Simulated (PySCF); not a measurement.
# C₆H₁₂O: runs on many settings

Aim: see how C₆H₁₂O (`CC1CCOCC1`) answers to the choice of functional, basis, grid and SCF options.

Computed with PySCF 2.14.0, with density-fitted response routines of our own, on a single molecule, in the gas phase or a continuum. Atoms count from 0, in the outputs and in this text.

1 further run of the same task is left out (for a known fault of the program). Runs told in other sessions of the task aren't counted.

**1. Starting geometry**

19 atoms, charge 0, multiplicity 1; geometry from: GFN2-xTB.

Bonds of the start (Å): C0–C1 1.53, C1–C2 1.53, C2–C3 1.53, C3–O4 1.41, O4–C5 1.41, C5–C6 1.53, C6–C1 1.53, C0–H7 1.09, C0–H8 1.09, C0–H9 1.09, C1–H10 1.10, C2–H11 1.09, C2–H12 1.09, C3–H13 1.10, C3–H14 1.09, C5–H15 1.09, C5–H16 1.10, C6–H17 1.09, C6–H18 1.09.

**2. J couplings: B3LYP/cc-pVDZ**

What the job is given:

```
{"job": {"kind": "j", "xc": "B3LYP", "basis": "cc-pVDZ", "scf": {"damp": 0.3}, "grid": 1}, "charge": 0, "multiplicity": 1}
C      2.171030    -0.223316     0.260508
C      0.655125    -0.143053     0.408750
C      0.132282     1.251943     0.056532
C     -1.394592     1.272273     0.141628
O     -1.982362     0.311724    -0.704469
C     -1.565748    -0.993636    -0.378270
C     -0.049798    -1.156972    -0.495680
H      2.463916    -0.009677    -0.765183
H      2.657511     0.498178     0.913438
H      2.528053    -1.218075     0.518204
H      0.392130    -0.362189     1.450916
H      0.433043     1.501664    -0.963021
H      0.546388     2.001182     0.733142
H     -1.708491     1.091884     1.183053
H     -1.792307     2.236163    -0.183063
H     -2.086515    -1.653124    -1.075785
H     -1.884923    -1.239453     0.647933
H      0.230008    -2.175966    -0.224241
H      0.245447    -0.980299    -1.531853
```

Level: B3LYP/cc-pVDZ indirect spin-spin coupling, non-relativistic, gas phase.

On the command line:

```bash
$ OMP_NUM_THREADS=1 python probes_run.py task.json out
```

This one command runs all jobs of the session in turn.

What it wrote:

```text
damping 0.30 in the first 6 cycles
final grid: 65928 points
cycle   1  E = -310.9985942926  dE =  8.107e-01  |g| = 6.540e-01  |ddm| = 7.972e+00
cycle   2  E = -311.0475322987  dE = -4.894e-02  |g| = 4.867e-01  |ddm| = 1.760e+00
cycle   3  E = -311.0651726496  dE = -1.764e-02  |g| = 3.938e-01  |ddm| = 1.154e+00
cycle   4  E = -311.0737720966  dE = -8.599e-03  |g| = 3.331e-01  |ddm| = 9.206e-01
cycle   5  E = -311.0795057911  dE = -5.734e-03  |g| = 2.861e-01  |ddm| = 7.628e-01
cycle   6  E = -311.0509541817  dE =  2.855e-02  |g| = 4.851e-01  |ddm| = 9.448e-01
cycle   7  E = -310.9819112342  dE =  6.904e-02  |g| = 7.896e-01  |ddm| = 1.541e+00
cycle   8  E = -311.0943052962  dE = -1.124e-01  |g| = 1.541e-02  |ddm| = 9.429e-01
cycle   9  E = -311.0943220921  dE = -1.680e-05  |g| = 1.311e-02  |ddm| = 4.720e-02
cycle  10  E = -311.0943664895  dE = -4.440e-05  |g| = 8.840e-04  |ddm| = 2.258e-02
cycle  11  E = -311.0943666583  dE = -1.688e-07  |g| = 3.888e-04  |ddm| = 2.146e-03
cycle  12  E = -311.0943666944  dE = -3.615e-08  |g| = 6.968e-05  |ddm| = 7.085e-04
cycle  13  E = -311.0943666956  dE = -1.170e-09  |g| = 1.243e-05  |ddm| = 1.243e-04
cycle  14  E = -311.0943666956  dE = -3.160e-11  |g| = 4.362e-06  |ddm| = 2.680e-05
converged SCF energy = -311.0943666956

Indirect spin-spin couplings (Hz)
  i      j    bonds     total        FC       PSO       DSO        SD
  0 C    1 C    1     50.015    50.200    -0.410     0.226         -
  0 C    2 C    2     -0.720    -0.549    -0.197     0.026         -
  0 C    3 C    3      4.471     4.500     0.025    -0.054         -
  0 C    4 O    4     -0.267    -0.290    -0.009     0.032         -
  0 C    5 C    3      4.474     4.504     0.025    -0.054         -
  0 C    6 C    2     -0.717    -0.546    -0.197     0.026         -
  0 C    7 H    1    133.969   132.433     0.797     0.738         -
  0 C    8 H    1    132.472   130.905     0.859     0.708         -
  0 C    9 H    1    132.384   130.817     0.860     0.708         -
  0 C   10 H    2     -1.691    -1.637     0.037    -0.091         -
  0 C   11 H    3      2.161     2.133    -0.052     0.080         -
  0 C   12 H    3      1.790     1.777    -0.014     0.027         -
  0 C   13 H    4     -0.279    -0.225     0.164    -0.217         -
  0 C   14 H    4      0.583     0.652     0.223    -0.292         -
  0 C   15 H    4      0.586     0.655     0.223    -0.292         -
  0 C   16 H    4     -0.277    -0.224     0.164    -0.217         -
  0 C   17 H    3      1.788     1.775    -0.014     0.026         -
  0 C   18 H    3      2.168     2.140    -0.052     0.080         -
  1 C    2 C    1     47.856    48.153    -0.568     0.272         -
  1 C    3 C    2     -1.512    -1.436    -0.136     0.060         -
  1 C    4 O    3     -1.132    -1.210     0.084    -0.006         -
  1 C    5 C    2     -1.512    -1.436    -0.136     0.060         -
  1 C    6 C    1     47.865    48.161    -0.567     0.272         -
  1 C    7 H    2     -2.230    -2.289     0.096    -0.037         -
  1 C    8 H    2     -1.426    -1.441     0.072    -0.057         -
  1 C    9 H    2     -1.425    -1.440     0.073    -0.058         -
  1 C   10 H    1    138.637   136.985     0.430     1.222         -
  1 C   11 H    2     -1.161    -1.239     0.023     0.054         -
  1 C   12 H    2     -1.918    -1.919     0.001    -0.001         -
  1 C   13 H    3      2.519     2.415    -0.038     0.142         -
  1 C   14 H    3      5.677     5.824     0.233    -0.379         -
  1 C   15 H    3      5.682     5.828     0.233    -0.379         -
  1 C   16 H    3      2.517     2.413    -0.038     0.142         -
  1 C   17 H    2     -1.921    -1.922     0.002    -0.001         -
  1 C   18 H    2     -1.162    -1.239     0.023     0.055         -
  2 C    3 C    1     52.987    53.323    -0.595     0.260         -
  2 C    4 O    2     -1.233    -1.357     0.136    -0.012         -
  2 C    5 C    3      2.282     2.313    -0.048     0.017         -
  2 C    6 C    2     -3.080    -2.976    -0.154     0.051         -
  2 C    7 H    3      1.927     1.888    -0.054     0.093         -
  2 C    8 H    3      1.754     1.715    -0.052     0.091         -
  2 C    9 H    3      7.631     7.791     0.227    -0.387         -
  2 C   10 H    2     -0.883    -0.906    -0.008     0.031         -
  2 C   11 H    1    141.673   140.100     0.505     1.068         -
  2 C   12 H    1    136.321   134.691     0.625     1.004         -
  2 C   13 H    2      1.924     1.969    -0.034    -0.011         -
  2 C   14 H    2     -0.328    -0.236    -0.019    -0.073         -
  2 C   15 H    4     -0.635    -0.493     0.242    -0.384         -
  2 C   16 H    4      0.320     0.335     0.106    -0.121         -
  2 C   17 H    3      4.589     4.740     0.254    -0.406         -
  2 C   18 H    3      2.012     1.930    -0.038     0.120         -
  3 C    4 O    1     13.071    13.425    -0.209    -0.146         -
  3 C    5 C    2     -3.399    -3.162    -0.238     0.001         -
  3 C    6 C    3      2.279     2.310    -0.048     0.017         -
  3 C    7 H    4     -0.204    -0.159     0.147    -0.192         -
  3 C    9 H    4      0.987     1.069     0.202    -0.285         -
  3 C   10 H    3      1.656     1.624    -0.118     0.150         -
  3 C   11 H    2     -2.404    -2.354    -0.076     0.026         -
  3 C   12 H    2      0.681     0.653     0.032    -0.004         -
  3 C   13 H    1    149.965   148.949    -0.101     1.116         -
  3 C   14 H    1    145.386   144.445    -0.104     1.045         -
  3 C   15 H    3      7.091     7.330     0.346    -0.585         -
  3 C   16 H    3      2.513     2.467    -0.019     0.065         -
  3 C   17 H    4     -0.224    -0.079     0.224    -0.369         -
  4 O    5 C    1     13.058    13.414    -0.211    -0.146         -
  4 O    6 C    2     -1.231    -1.355     0.136    -0.012         -
  4 O   10 H    4     -0.188    -0.069    -0.200     0.081         -
  4 O   11 H    3     -0.506    -0.401    -0.069    -0.036         -
  4 O   12 H    3     -2.564    -2.822     0.016     0.243         -
  4 O   13 H    2     -2.721    -2.250    -0.543     0.072         -
  4 O   14 H    2    -10.860   -10.338    -0.545     0.022         -
  4 O   15 H    2    -10.857   -10.334    -0.544     0.022         -
  4 O   16 H    2     -2.723    -2.253    -0.542     0.072         -
  4 O   17 H    3     -2.565    -2.824     0.016     0.243         -
  4 O   18 H    3     -0.507    -0.402    -0.069    -0.036         -
  5 C    6 C    1     52.997    53.332    -0.595     0.260         -
  5 C    7 H    4     -0.202    -0.157     0.147    -0.193         -
  5 C    8 H    4      0.989     1.072     0.202    -0.285         -
  5 C   10 H    3      1.654     1.622    -0.118     0.150         -
  5 C   12 H    4     -0.223    -0.077     0.224    -0.369         -
  5 C   13 H    3      2.511     2.465    -0.019     0.064         -
  5 C   14 H    3      7.088     7.327     0.346    -0.585         -
  5 C   15 H    1    145.400   144.458    -0.104     1.046         -
  5 C   16 H    1    149.970   148.955    -0.101     1.116         -
  5 C   17 H    2      0.668     0.640     0.032    -0.003         -
  5 C   18 H    2     -2.410    -2.360    -0.076     0.026         -
  6 C    7 H    3      1.917     1.878    -0.053     0.093         -
  6 C    8 H    3      7.628     7.788     0.227    -0.387         -
  6 C    9 H    3      1.764     1.725    -0.052     0.091         -
  6 C   10 H    2     -0.882    -0.905    -0.008     0.031         -
  6 C   11 H    3      2.015     1.933    -0.038     0.120         -
  6 C   12 H    3      4.584     4.736     0.254    -0.405         -
  6 C   13 H    4      0.318     0.333     0.106    -0.121         -
  6 C   14 H    4     -0.635    -0.493     0.242    -0.384         -
  6 C   15 H    2     -0.318    -0.225    -0.019    -0.074         -
  6 C   16 H    2      1.928     1.973    -0.034    -0.011         -
  6 C   17 H    1    136.362   134.733     0.625     1.004         -
  6 C   18 H    1    141.606   140.031     0.506     1.069         -
  7 H    8 H    2    -10.420    -9.943     1.962    -2.439         -
  7 H    9 H    2    -10.435    -9.960     1.960    -2.436         -
  7 H   10 H    3      8.218     9.134     1.742    -2.658         -
  7 H   11 H    4      0.322    -0.167    -1.116     1.604         -
  7 H   12 H    4     -0.280    -0.138     0.350    -0.492         -
  7 H   13 H    5     -0.186     0.134     0.859    -1.179         -
  7 H   14 H    5     -0.287    -0.059     0.636    -0.863         -
  7 H   15 H    5     -0.287    -0.059     0.636    -0.864         -
  7 H   16 H    5     -0.184     0.136     0.860    -1.180         -
  7 H   17 H    4     -0.279    -0.136     0.352    -0.495         -
  7 H   18 H    4      0.327    -0.161    -1.115     1.602         -
  8 H    9 H    2    -10.453    -9.941     2.023    -2.535         -
  8 H   10 H    3      2.116     2.133     0.167    -0.184         -
  8 H   11 H    4     -0.192    -0.113     0.228    -0.308         -
  8 H   12 H    4      0.244    -0.145    -0.930     1.319         -
  8 H   14 H    5     -0.209     0.017     0.642    -0.868         -
  8 H   15 H    5     -0.154     0.217     0.952    -1.323         -
  8 H   16 H    5     -0.313    -0.080     0.671    -0.904         -
  8 H   17 H    4     -0.552    -0.109     0.998    -1.441         -
  8 H   18 H    4     -0.535    -0.100     1.002    -1.438         -
  9 H   10 H    3      2.109     2.127     0.169    -0.187         -
  9 H   11 H    4     -0.541    -0.106     1.001    -1.436         -
  9 H   12 H    4     -0.554    -0.110     0.999    -1.442         -
  9 H   13 H    5     -0.314    -0.080     0.671    -0.905         -
  9 H   14 H    5     -0.154     0.217     0.952    -1.323         -
  9 H   15 H    5     -0.209     0.017     0.642    -0.869         -
  9 H   17 H    4      0.249    -0.140    -0.929     1.319         -
  9 H   18 H    4     -0.189    -0.110     0.226    -0.305         -
 10 H   11 H    3      7.249     8.147     1.663    -2.562         -
 10 H   12 H    3      2.004     1.926     0.033     0.045         -
 10 H   13 H    4      0.321    -0.223    -1.176     1.721         -
 10 H   14 H    4     -0.713    -0.232     0.993    -1.475         -
 10 H   15 H    4     -0.712    -0.230     0.994    -1.476         -
 10 H   16 H    4      0.326    -0.218    -1.176     1.720         -
 10 H   17 H    3      2.006     1.928     0.032     0.046         -
 10 H   18 H    3      7.256     8.155     1.664    -2.562         -
 11 H   12 H    2    -10.359   -10.026     1.521    -1.855         -
 11 H   13 H    3      7.715     8.619     1.683    -2.587         -
 11 H   14 H    3      2.700     2.638     0.077    -0.015         -
 11 H   15 H    5     -0.293     0.082     0.770    -1.146         -
 11 H   16 H    5     -0.539    -0.042     1.121    -1.618         -
 11 H   17 H    4     -0.740    -0.267     1.055    -1.528         -
 11 H   18 H    4      0.258    -0.278    -1.180     1.716         -
 12 H   13 H    3      1.071     0.972     0.100    -0.001         -
 12 H   14 H    3      1.234     1.269     0.275    -0.310         -
 12 H   16 H    5     -0.373    -0.038     0.757    -1.091         -
 12 H   17 H    4      0.778     1.322     1.258    -1.801         -
 12 H   18 H    4     -0.740    -0.267     1.054    -1.527         -
 13 H   14 H    2     -9.028    -8.566     1.426    -1.889         -
 13 H   15 H    4     -0.985    -0.380     1.175    -1.780         -
 13 H   16 H    4      0.591     0.022    -1.294     1.863         -
 13 H   17 H    5     -0.373    -0.038     0.757    -1.091         -
 13 H   18 H    5     -0.539    -0.041     1.121    -1.618         -
 14 H   15 H    4     -0.451     0.193     1.412    -2.057         -
 14 H   16 H    4     -0.984    -0.380     1.175    -1.779         -
 14 H   18 H    5     -0.294     0.082     0.770    -1.146         -
 15 H   16 H    2     -9.029    -8.566     1.427    -1.890         -
 15 H   17 H    3      1.233     1.268     0.276    -0.312         -
 15 H   18 H    3      2.702     2.640     0.077    -0.015         -
 16 H   17 H    3      1.078     0.979     0.099    -0.000         -
 16 H   18 H    3      7.716     8.620     1.683    -2.587         -
 17 H   18 H    2    -10.345   -10.010     1.523    -1.858         -
```

It took 31 s on 1 thread of Arm Neoverse V2, shared host; peak memory 0.77 GiB.

The basis is not made for couplings: without tight functions at the nuclei these values are rough.

A choice of the couplings up to four bonds, sorted by the number of bonds, with means over like pairs; isotopes 13C, 1H, 17O:

| pair | bonds | J (Hz) | Fermi contact (Hz) | dihedral (°) |
| --- | --- | --- | --- | --- |
| C3–H13 | 1 | 150.0 | 149.0 | – |
| C3–H14 | 1 | 145.4 | 144.5 | – |
| C2–H11 | 1 | 141.6 | 140.1 | – |
| C1–H10 | 1 | 138.6 | 137.0 | – |
| C2–H12 | 1 | 136.3 | 134.7 | – |
| C0–H7 | 1 | 132.9 | 131.4 | – |
| C2–C3 | 1 | 53.0 | 53.3 | – |
| C0–C1 | 1 | 50.0 | 50.2 | – |
| C1–C2 | 1 | 47.9 | 48.2 | – |
| O4–H14 | 2 | -10.9 | -10.3 | – |
| H7–H8 | 2 | -10.4 | -9.9 | – |
| H11–H12 | 2 | -10.4 | -10.0 | – |
| H13–H14 | 2 | -9.0 | -8.6 | – |
| C3–C5 | 2 | -3.4 | -3.2 | – |
| C2–C6 | 2 | -3.1 | -3.0 | – |
| O4–H13 | 2 | -2.7 | -2.3 | – |
| C3–H11 | 2 | -2.4 | -2.4 | – |
| C2–H13 | 2 | 1.9 | 2.0 | – |
| H11–H13 | 3 | 7.7 | 8.6 | -176 |
| H10–H11 | 3 | 7.3 | 8.2 | 177 |
| C3–H15 | 3 | 7.1 | 7.3 | 179 |
| C1–H14 | 3 | 5.7 | 5.8 | -175 |
| C2–H17 | 3 | 4.6 | 4.7 | -175 |
| C0–C3 | 3 | 4.5 | 4.5 | 177 |
| H7–H10 | 3 | 4.1 | 4.5 | – |
| C2–H7 | 3 | 3.8 | 3.8 | – |
| H11–H14 | 3 | 2.7 | 2.6 | -56 |

Means hide unlike values in this fixed geometry: H7–H10 from 2.1 to 8.2 Hz; C2–H7 from 1.8 to 7.6 Hz. They hold only if the pairs exchange fast.

The spin-dipole term was not solved, so all couplings lack that part.

The response was solved for the nuclei of C, H alone, so couplings that need other nuclei can be missing.

Quadrupole couplings from the field gradients of the same density:

| atom | isotope | eQq/h (MHz) | η |
| --- | --- | --- | --- |
| O4 | 17O | 11.1 | 0.94 |

(Part 1 of 3 ends here.)
